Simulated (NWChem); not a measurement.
System: C4H8; SMILES CCC=C

```xyz
12

C      0.0407     1.8619    -0.2781
C      0.2126     0.7191     0.3883
C     -0.5698    -0.5398     0.1777
C      0.3035    -1.7265    -0.2191
H     -0.7265     1.9607    -1.0536
H      0.6557     2.7423    -0.0733
H      0.9989     0.6708     1.1545
H     -1.1049    -0.7868     1.1130
H     -1.3452    -0.3663    -0.5868
H      0.8321    -1.5314    -1.1649
H     -0.2979    -2.6392    -0.3493
H      1.0660    -1.9382     0.5475
```
Atoms are numbered in this order, from 1.

Computed with NWChem. Medium grid unless said otherwise, to which SCAN and Minnesota functionals are sensitive. All runs use the structure optimised with PBE0/def2-SVP. B3LYP is NWChem's, with the RPA form of VWN correlation. Total energies of different functionals are on different scales.

```tsv
level	energy (Ha)	highest occupied level (eV)	orbital gap (eV)	dipole (D)
PBE/def2-TZVP	-157.0464	-6.23	5.53	0.43
B3LYP/def2-TZVP	-157.2850	-7.13	7.21	0.41
M06-2X/def2-TZVP	-157.1899	-8.57	9.80	0.39
CAM-B3LYP/def2-TZVP	-157.1784	-8.70	10.15	0.40
PBE0/def2-TZVP	-157.0737	-7.35	7.69	0.42
PW6B95/def2-TZVP	-157.4748	___	___	0.40
```

Some entries are withheld; supply them.


- PW6B95/def2-TZVP, highest occupied level (eV): -7.44
- PW6B95/def2-TZVP, orbital gap (eV): 7.84
